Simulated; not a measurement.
# GaSbTe4: a trial structure relaxed, part 2 of 2

Where does this trial cell of GaSbTe4 go when cell and atoms are let free?

DFT PBE, scalar-relativistic, plane waves, PAW. Earlier steps stand in the parts before.

## (4) Final relaxation

The end of the coarse run is made exact in the group found at a tolerance of 0.06 Å and reduced to its primitive cell.

Input file input.yaml:

```yaml
crystal:
  lattice:
    - [0.0, 4.5515235006, 4.5515235006]
    - [4.5515235006, 0.0, 4.5515235006]
    - [4.5515235006, 4.5515235006, 0.0]
  atoms:
    - { symbol: Ga, position: [0.0, 0.0, 0.0] }
    - { symbol: Sb, position: [0.25, 0.25, 0.25] }
    - { symbol: Te, position: [0.6254858486, 0.6254858486, 0.6254858486] }
    - { symbol: Te, position: [0.6254858486, 0.6254858486, 0.1235424542] }
    - { symbol: Te, position: [0.6254858486, 0.1235424542, 0.6254858486] }
    - { symbol: Te, position: [0.1235424542, 0.6254858486, 0.6254858486] }
basis:
  ecutwfc: 420
kpoints:
  mp_grid: { grid: [8, 8, 8] }
hamiltonian:
  xc: pbe
scf:
  occupations: { method: gaussian, width: 0.1 }
output:
  forces: true
  stress: true
  eigenvalues: true
relax:
  adjacent_minimum: "off"
  f_tol: 0.01
  max_steps: 80
  cell: { stress_tol: 0.05 }
```

The run is started by

```console
$ dft run input.yaml --threads 1 --pin off --max-ram 2560MiB --backend cpu --events-out ev --progress --plain --runs-dir out
```

Standard output:

```text
Warning: RAYON_NUM_THREADS=1 ignored (pool sized by the plan → 1); use --threads N
Engine: dft, x86_64-unknown-linux-gnu
Pseudopotentials: kind: paw
Pseudopotential: Ga, paw, valence charge 13, recommended cutoff 420 eV (normal), Ga.paw
Pseudopotential: Sb, paw, valence charge 15, recommended cutoff 420 eV (normal), Sb.paw
Pseudopotential: Te, paw, valence charge 16, recommended cutoff 420 eV (normal), Te.paw
Functional definition: PBE
  parameter kappa = 0.804
  parameter beta = 0.06672455060314922
  exchange = pbe_x(kappa = kappa, mu = beta*pi^2/3)
  correlation = pbe_c(beta = beta)
Crystal: 6 atoms, lattice volume = 188.582 Å³
Basis set: ecut = 420 eV, 3695 PW (Γ), exchange–correlation on 90×90×90 points (8 copies of the dense FFT grid, shifted against one another)
Bands: 56, of which v1, the nominal top of the filled ones, is band 46 counted from 1 (45 counted from 0)
Symmetry: 24 space group operations
Space group: F-43m (ITA 216), of the structure as read, at distance tolerance 5.7e-5 Å
k-points: 29 of 512 (time reversal used)
Non-local potential: Ga, projectors of the file, l = 0: 2, l = 1: 2, l = 2: 3, l = 3: 1
Non-local potential: Sb, projectors of the file, l = 0: 2, l = 1: 2, l = 2: 2, l = 3: 2
Non-local potential: Te, projectors of the file, l = 0: 2, l = 1: 2, l = 2: 2, l = 3: 2
PAW form: soft (Blöchl's): semilocal exchange-correlation on the pseudo side does not see the compensation charge
PAW one-centre angular grid: Ga, 590 points (default); XC on 64 Gauss nodes
PAW one-centre angular grid: Sb, 590 points (default); XC on 64 Gauss nodes
PAW one-centre angular grid: Te, 590 points (default); XC on 64 Gauss nodes
Initial density: superposition of atomic densities (neutral atoms: chi_scale 0, normalization atom), corrected by the library's trained network
Initial wavefunctions: pseudopotential atomic-orbital guess
Functional: x = pbe(κ = 0.804, μ = 0.2195149727645171), c = pbe(β = 0.06672455060314922)
SCF iter   1: F=—  HF=-38184.519361 eV  |F-HF|=—  |Δ(HF+E_count)|=         —  Δρ=1.59e-3  dr2=1.37e-2  ethr=1.77e-3  ⟨swp⟩=11.2  Hψ=7249  notcnv=0
preconditioner: auto → Kerker (q_TF=auto, 2.421 Å⁻¹)  [metal: Δε(μ)=0.016 eV  Ē_g=10.136 eV  σ=0.100 eV  W_gap=0.09  n_scr=58 (ndim 8)  ℏωp=17.5 eV  f_vac=0.000  D(μ)=7.78/eV (n_scr^D=58)]
SCF iter   2: F=—  HF=-38184.516556 eV  |F-HF|=—  |Δ(HF+E_count)|=   2.80e-3  Δρ=9.48e-4  dr2=4.17e-3  ethr=1.49e-5  ⟨swp⟩=2.4  Hψ=2957  notcnv=0
SCF iter   3: F=—  HF=-38184.516561 eV  |F-HF|=—  |Δ(HF+E_count)|=   4.92e-6  Δρ=4.24e-4  dr2=1.14e-3  ethr=4.53e-6  ⟨swp⟩=2.0  Hψ=1783  notcnv=0
SCF iter   4: F=—  HF=-38184.516432 eV  |F-HF|=—  |Δ(HF+E_count)|=   1.30e-4  Δρ=1.23e-4  dr2=6.04e-5  ethr=1.24e-6  ⟨swp⟩=2.0  Hψ=2169  notcnv=0
SCF iter   5: F=—  HF=-38184.516456 eV  |F-HF|=—  |Δ(HF+E_count)|=   2.43e-5  Δρ=9.72e-5  dr2=1.32e-5  ethr=6.57e-8  ⟨swp⟩=2.0  Hψ=2170  notcnv=0
SCF iter   6: F=—  HF=-38184.516449 eV  |F-HF|=—  |Δ(HF+E_count)|=   7.38e-6  Δρ=2.86e-5  dr2=2.99e-6  ethr=1.44e-8  ⟨swp⟩=2.0  Hψ=1988  notcnv=0
SCF iter   7: F=—  HF=-38184.516449 eV  |F-HF|=—  |Δ(HF+E_count)|=   4.58e-8  Δρ=6.60e-6  dr2=1.31e-7  ethr=3.25e-9  ⟨swp⟩=2.0  Hψ=2171  notcnv=0
SCF iter   8: F=-38184.516449 eV  HF=-38184.516449 eV  |F-HF|=5.72e-9  |Δ(HF+E_count)|=   8.94e-9  Δρ=1.52e-6  dr2=9.44e-9  ethr=1.09e-10  ⟨swp⟩=11.2  Hψ=6732  notcnv=0
SCF 1 converged in 8 iterations: F = -38184.516449 eV  dr2 = 9.44e-9
relax step   1: F+E_penalty+E_count = -38184.51644862 eV  Δ(F+E_penalty+E_count) = +0.000e0 eV  max|allowed force component| = 7.476e-2 eV/Å  Δτ_max = 0.0000 Å  P = -0.924 GPa  Ω = 188.582 Å³  (8 SCF iters, dr2 threshold 1.00e-7 eV, accepted)
Crystal: 6 atoms, lattice volume = 183.994 Å³
Basis set: ecut = 420 eV, 3647 PW (Γ), exchange–correlation on 90×90×90 points (8 copies of the dense FFT grid, shifted against one another)
Initial density: handed on by an earlier stage of this run
Initial wavefunctions: those handed on with the density
iter 1 solved again at ethr=9.90e-6 eV; its pass at ethr=3.10e-3 eV (dr2=9.11e-3 eV) is discarded
SCF iter   1: F=—  HF=-38184.535756 eV  |F-HF|=—  |Δ(HF+E_count)|=         —  Δρ=1.05e-3  dr2=9.02e-3  ethr=9.90e-6  ⟨swp⟩=1.7  Hψ=7985  notcnv=0
preconditioner: auto → Kerker (q_TF=auto, 2.431 Å⁻¹)  [metal: Δε(μ)=0.025 eV  Ē_g=10.237 eV  σ=0.100 eV  W_gap=0.14  n_scr=58 (ndim 8)  ℏωp=17.7 eV  f_vac=0.000  D(μ)=7.57/eV (n_scr^D=58)]
SCF iter   2: F=—  HF=-38184.534611 eV  |F-HF|=—  |Δ(HF+E_count)|=   1.15e-3  Δρ=4.72e-4  dr2=1.77e-3  ethr=9.80e-6  ⟨swp⟩=1.0  Hψ=1624  notcnv=0
SCF iter   3: F=—  HF=-38184.534318 eV  |F-HF|=—  |Δ(HF+E_count)|=   2.93e-4  Δρ=1.89e-4  dr2=2.26e-4  ethr=1.93e-6  ⟨swp⟩=1.9  Hψ=1679  notcnv=0
SCF iter   4: F=—  HF=-38184.534328 eV  |F-HF|=—  |Δ(HF+E_count)|=   9.91e-6  Δρ=1.15e-4  dr2=2.53e-5  ethr=2.46e-7  ⟨swp⟩=2.0  Hψ=2227  notcnv=0
SCF iter   5: F=—  HF=-38184.534305 eV  |F-HF|=—  |Δ(HF+E_count)|=   2.27e-5  Δρ=2.69e-5  dr2=2.73e-6  ethr=2.75e-8  ⟨swp⟩=2.0  Hψ=2042  notcnv=0
SCF iter   6: F=-38184.534305 eV  HF=-38184.534305 eV  |F-HF|=6.42e-8  |Δ(HF+E_count)|=   1.99e-7  Δρ=1.21e-5  dr2=2.54e-7  ethr=6.52e-10  ⟨swp⟩=8.2  Hψ=6926  notcnv=0
SCF 2 converged in 6 iterations: F = -38184.534305 eV  dr2 = 2.54e-7
relax step   2: F+E_penalty+E_count = -38184.53430498 eV  Δ(F+E_penalty+E_count) = -1.786e-2 eV  max|allowed force component| = 2.518e-2 eV/Å  Δτ_max = 0.0172 Å  P = -0.020 GPa  Ω = 183.994 Å³  energy of the carried Pulay correction = +7.945e-4 eV  (6 SCF iters, dr2 threshold 6.00e-7 eV, accepted)
Crystal: 6 atoms, lattice volume = 183.869 Å³
iter 1 solved again at ethr=1.92e-8 eV; its pass at ethr=3.10e-3 eV (dr2=1.77e-5 eV) is discarded
SCF iter   1: F=—  HF=-38184.534697 eV  |F-HF|=—  |Δ(HF+E_count)|=         —  Δρ=9.45e-5  dr2=1.58e-5  ethr=1.92e-8  ⟨swp⟩=3.0  Hψ=7884  notcnv=0
preconditioner: auto → Kerker (q_TF=auto, 2.431 Å⁻¹)  [metal: Δε(μ)=0.015 eV  Ē_g=10.233 eV  σ=0.100 eV  W_gap=0.08  n_scr=58 (ndim 8)  ℏωp=17.7 eV  f_vac=0.000  D(μ)=7.81/eV (n_scr^D=58)]
SCF iter   2: F=—  HF=-38184.534699 eV  |F-HF|=—  |Δ(HF+E_count)|=   2.80e-6  Δρ=5.93e-5  dr2=6.29e-6  ethr=1.71e-8  ⟨swp⟩=1.0  Hψ=1624  notcnv=0
SCF iter   3: F=—  HF=-38184.534701 eV  |F-HF|=—  |Δ(HF+E_count)|=   1.41e-6  Δρ=1.23e-5  dr2=4.59e-7  ethr=6.84e-9  ⟨swp⟩=2.0  Hψ=1918  notcnv=0
SCF iter   4: F=—  HF=-38184.534701 eV  |F-HF|=—  |Δ(HF+E_count)|=   2.16e-8  Δρ=5.83e-6  dr2=6.98e-8  ethr=4.99e-10  ⟨swp⟩=2.0  Hψ=2230  notcnv=0
SCF iter   5: F=-38184.534701 eV  HF=-38184.534701 eV  |F-HF|=6.85e-9  |Δ(HF+E_count)|=   3.68e-8  Δρ=2.68e-6  dr2=1.89e-8  ethr=4.31e-11  ⟨swp⟩=6.0  Hψ=6004  notcnv=0
SCF 3 converged in 5 iterations: F = -38184.534701 eV  dr2 = 1.89e-8
relax step   3: F+E_penalty+E_count = -38184.53470078 eV  Δ(F+E_penalty+E_count) = -3.958e-4 eV  max|allowed force component| = 1.804e-3 eV/Å  Δτ_max = 0.0045 Å  P = -0.001 GPa  Ω = 183.869 Å³  energy of the carried Pulay correction = +8.165e-4 eV  (5 SCF iters, dr2 threshold 3.96e-8 eV, accepted)
Initial wavefunctions: pseudopotential atomic-orbital guess (no wavefunctions were taken with the density)
iter 1 solved again at ethr=7.91e-7 eV; its pass at ethr=3.10e-3 eV (dr2=7.27e-4 eV) is discarded
SCF iter   1: F=—  HF=-38184.533824 eV  |F-HF|=—  |Δ(HF+E_count)|=         —  Δρ=2.40e-5  dr2=2.17e-7  ethr=7.91e-7  ⟨swp⟩=3.1  Hψ=10927  notcnv=0
eigensolver tolerance schedule: the retry pair's looser diagonalisation over-reported the residual by 3343.96 of it (diagonalisation noise at 5.81 of the residual, at the tolerance the schedule requests for it); recorded, not acted on — ethr = c·dr2/N_el stays at c = 1.0e-1
SCF iter   2: F=—  HF=-38184.533854 eV  |F-HF|=—  |Δ(HF+E_count)|=   3.02e-5  Δρ=1.40e-5  dr2=1.03e-7  ethr=2.36e-10  ⟨swp⟩=3.0  Hψ=3325  notcnv=0
SCF iter   3: F=—  HF=-38184.533854 eV  |F-HF|=—  |Δ(HF+E_count)|=   8.98e-8  Δρ=3.23e-6  dr2=1.01e-8  ethr=1.12e-10  ⟨swp⟩=3.0  Hψ=3504  notcnv=0
SCF iter   4: F=—  HF=-38184.533854 eV  |F-HF|=—  |Δ(HF+E_count)|=   1.18e-9  Δρ=7.58e-7  dr2=9.78e-10  ethr=1.10e-11  ⟨swp⟩=2.0  Hψ=2377  notcnv=0
SCF iter   5: F=—  HF=-38184.533854 eV  |F-HF|=—  |Δ(HF+E_count)|=  6.55e-11  Δρ=3.49e-7  dr2=1.61e-10  ethr=1.06e-12  ⟨swp⟩=2.0  Hψ=2189  notcnv=0
SCF iter   6: F=—  HF=-38184.533854 eV  |F-HF|=—  |Δ(HF+E_count)|=  9.46e-11  Δρ=1.47e-7  dr2=5.15e-11  ethr=1.00e-12  ⟨swp⟩=7.5  Hψ=6375  notcnv=0
SCF iter   7: F=-38184.533854 eV  HF=-38184.533854 eV  |F-HF|=1.46e-11  |Δ(HF+E_count)|=  2.18e-11  Δρ=5.26e-8  dr2=1.16e-11  ethr=1.00e-12  ⟨swp⟩=4.0  Hψ=4476  notcnv=0
SCF 4 converged in 7 iterations: F = -38184.533854 eV  dr2 = 1.16e-11
relax step   4: F+E_penalty+E_count = -38184.53385422 eV  Δ(F+E_penalty+E_count) = +8.466e-4 eV  max|allowed force component| = 1.806e-3 eV/Å  Δτ_max = 0.0000 Å  P = +0.001 GPa  Ω = 183.869 Å³  stress off target by 6.95e-4 GPa  SCF on the basis re-selected at this cell (its energy is not comparable with the rows above)  (7 SCF iters)
basis re-selected at this cell: Δ(F+E_penalty+E_count) = +8.466e-4 eV, ΔP = +0.001 GPa vs the last step (what re-selecting the basis moved, of the pressure what is left beyond the Pulay correction that the steps carried, after the strain that the cell walked since its last selection, with what the two solves' SCF thresholds leave and, on support functions, any second-order correction that the steps lacked; it is no measure of the basis error at this ecutwfc). This SCF's stress stands 6.95e-4 GPa from its target on what of the cell is left free (relax.cell.stress_tol is 5.00e-2 GPa) and its largest allowed force component is 1.81e-3 eV/Å (relax.f_tol is 1.00e-2 eV/Å): within both
SCF converged after 7 iterations
Free energy (F): -38184.533854 eV
Harris-Foulkes:  -38184.533854 eV  (|F-HF|=1.46e-11)
Internal energy: -38184.494798 eV  (E = F + TS)
E sigma→0 (E₀):  -38184.514326 eV
Entropy (-TS):   -0.039056 eV (-6.509 meV/atom)
Fermi energy:    9.353781 eV
--- Per-component energies (eV) ---
  E_band       = -1257.652458
  E_kinetic    = 1037.210168
  E_local      = -8358.533126  (includes V_loc(G=0)·N_el)
  E_nonlocal   = -461.685711
  E_hartree    = 4750.136146
  E_xc         = -702.525547
  E_vxc        = -567.001550  (∫ρ·V_xc dr)
  E_paw        = -25203.092022  (= ΣΔE_a)
  E_vpaw       = -2407.913838  (= ΣTr[D̂ρ^β])
  E_aug_tail   = -0.000706  (compensation charges beyond the density's cutoff)
  E_ewald      = -9246.004000
  E_smearing   = -0.039056  (= −TS)
  E_closure    = 0.000000  (closes the sum)
  Σ components = -38184.533854   (vs F -38184.533854, Δ=0.00e0)
--- Forces (eV/Å), atoms counted from 1 ---
  atom   1  Ga    -0.00000000     0.00000000    -0.00000000
  atom   2  Sb     0.00000000    -0.00000000     0.00000000
  atom   3  Te    -0.00180637    -0.00180637    -0.00180637
  atom   4  Te     0.00180637     0.00180637    -0.00180637
  atom   5  Te     0.00180637    -0.00180637     0.00180637
  atom   6  Te    -0.00180637     0.00180637     0.00180637
  max |Σ_I F_I| component: 6.94e-17 eV/Å
--- Stress (GPa, compression-positive) ---
        0.000695       0.000000       0.000000
        0.000000       0.000695      -0.000000
        0.000000      -0.000000       0.000695
  P = ⅓ Tr σ = 0.0007 GPa (0.007 kbar)
--- Band table (eV; the first three rows and the last of 29) ---
  k-point 0: bands = ["-28.2287", "-28.1988", "-28.1988", "-28.1988", "-28.1888", "-28.1888", "-28.1567", "-28.1567", "-28.1567", "-28.1299", "-28.1299", "-28.1299", "-28.1023", "-28.1023", "-28.1023", "-28.0946", "-28.0946", "-28.0835", "-28.0835", "-28.0835", "-19.7561", "-19.7561", "-19.7561", "-19.7551", "-19.7551", "-5.8572", "-5.8572", "-5.8572", "-5.8570", "-5.8570", "-4.4751", "-1.0867", "-1.0867", "-1.0867", "0.8530", "2.2566", "4.3414", "4.3414", "4.3414", "4.5498", "5.9090", "5.9090", "8.0910", "8.0910", "8.0910", "10.6461", "10.6461", "10.6461", "10.9140", "10.9140", "10.9140", "13.5207", "13.5207", "13.5207", "14.1772", "15.4702"]
  k-point 1: bands = ["-28.2272", "-28.1983", "-28.1977", "-28.1977", "-28.1875", "-28.1875", "-28.1588", "-28.1568", "-28.1568", "-28.1315", "-28.1315", "-28.1299", "-28.1023", "-28.1019", "-28.1019", "-28.0947", "-28.0947", "-28.0844", "-28.0844", "-28.0835", "-19.7561", "-19.7561", "-19.7561", "-19.7551", "-19.7551", "-5.8573", "-5.8572", "-5.8572", "-5.8570", "-5.8570", "-4.4143", "-1.3244", "-1.1005", "-1.1005", "0.8211", "2.5001", "4.2156", "4.4276", "4.4276", "4.8252", "5.8449", "5.8449", "8.3325", "8.3325", "8.3386", "10.2260", "10.2260", "10.3760", "10.6564", "10.9281", "10.9281", "12.9470", "13.3934", "13.3934", "14.5534", "15.7259"]
  k-point 2: bands = ["-28.2234", "-28.1962", "-28.1957", "-28.1957", "-28.1830", "-28.1830", "-28.1646", "-28.1574", "-28.1574", "-28.1362", "-28.1362", "-28.1299", "-28.1024", "-28.1007", "-28.1007", "-28.0950", "-28.0950", "-28.0866", "-28.0866", "-28.0835", "-19.7561", "-19.7561", "-19.7561", "-19.7551", "-19.7551", "-5.8575", "-5.8573", "-5.8573", "-5.8569", "-5.8569", "-4.2417", "-1.8416", "-1.1332", "-1.1332", "0.7478", "2.9870", "4.0670", "4.5988", "4.5988", "5.5329", "5.8536", "5.8536", "8.5656", "8.7853", "8.7853", "9.3612", "9.3612", "9.7752", "10.6818", "11.0910", "11.0910", "11.7609", "13.0397", "13.0397", "14.9625", "15.9960"]
  k-point 28: bands = ["-28.2045", "-28.2032", "-28.1869", "-28.1864", "-28.1748", "-28.1737", "-28.1681", "-28.1674", "-28.1524", "-28.1514", "-28.1420", "-28.1420", "-28.1003", "-28.1001", "-28.0964", "-28.0961", "-28.0934", "-28.0930", "-28.0887", "-28.0887", "-19.7561", "-19.7561", "-19.7561", "-19.7551", "-19.7551", "-5.8582", "-5.8579", "-5.8571", "-5.8569", "-5.8566", "-3.2630", "-3.2047", "-1.4087", "-1.3337", "0.6553", "3.3997", "4.5931", "4.6942", "6.3796", "6.7111", "6.8739", "6.9728", "6.9777", "6.9809", "8.6985", "9.1215", "9.5881", "9.9867", "10.1674", "10.1684", "10.1989", "11.2961", "11.8757", "12.1696", "15.3388", "15.3595"]
--- Relaxed structure (3 steps of the walk, 3 accepted, 1 SCFs on fresh bases) ---
  F+E_penalty+E_count = -38184.53385422 eV   max|allowed force component| = 1.806e-3 eV/Å   (the final SCF, on the basis selected at the relaxed cell)
  cell:  # Å, volume = 183.8688 Å³
    - [-4.58583482960603e-34, 4.513284361341406, 4.513284361341406]
    - [4.513284361341406, -3.5667604230269114e-34, 4.513284361341406]
    - [4.513284361341406, 4.513284361341406, -4.84060343125081e-33]
  atoms:
    - { symbol: Ga, position: [1.667445022836435e-19, 8.734235833905109e-20, -1.9850535986148032e-19] }
    - { symbol: Sb, position: [0.25, 0.25, 0.25] }
    - { symbol: Te, position: [0.6246837569181807, 0.6246837569181807, 0.6246837569181807] }
    - { symbol: Te, position: [0.6246837569181807, 0.6246837569181807, 0.12594872924545808] }
    - { symbol: Te, position: [0.6246837569181807, 0.12594872924545808, 0.6246837569181807] }
    - { symbol: Te, position: [0.12594872924545808, 0.6246837569181807, 0.6246837569181807] }
```

It took 93 s on 1 thread of Intel Xeon Platinum 8488C (Sapphire Rapids), shared host; peak memory 0.64 GiB.

Step by step:

| step | energy from step 1 (eV/cell) | largest force component (eV/Å) | pressure (GPa) | volume (Å³) |
| --- | --- | --- | --- | --- |
| 1 | 0.0000 | 0.0748 | -0.92 | 188.58 |
| 2 | -0.0179 | 0.0252 | -0.02 | 183.99 |
| 3 | -0.0183 | 0.0018 | 0.00 | 183.87 |
| 4 | -0.0174 | 0.0018 | 0.00 | 183.87 |

Step 1 is the start. Step 4 repeats the geometry before it on a plane-wave basis chosen anew for that cell, so its energy need not be comparable with the rows above.

Lengths and angles in the start's conventional setting:

|  | before | after | change |
| --- | --- | --- | --- |
| a (Å) | 9.103 | 9.027 | -0.8 % |
| b (Å) | 9.103 | 9.027 | -0.8 % |
| c (Å) | 9.103 | 9.027 | -0.8 % |
| volume (Å³/atom) | 31.43 | 30.64 | -2.5 % |
| shortest distance (Å) | 3.206 | 3.183 | -0.7 % |
| space group (0.01 Å) | F-43m | F-43m | same |

The run keeps the 24 symmetry operations of the start, so it could not have lowered the symmetry.

## (5) Outcome

What follows sums up all 2 parts. Changes of volume or cell count from the first structure of part 1.

```
                              quantity                                                                      value
symmetry at the end (tolerance 0.05 Å)                                                space group F-43m (No. 216)
                     conventional cell  a = 9.027 Å, b = 9.027 Å, c = 9.027 Å, α = 90.00°, β = 90.00°, γ = 90.00°
                                volume                                                              30.64 Å³/atom
              energy over the elements                                                              +0.47 eV/atom
                       gap on the mesh                                                               none (metal)
```

In words: The space group F-43m (No. 216) is kept, and the volume per atom grows by 9.1 % from the first guess. With a positive formation energy it can't be a ground state. No finished test with a distortion of lower symmetry is shown, so the end may be a saddle point. The runs treat Sb, Te without spin-orbit coupling.
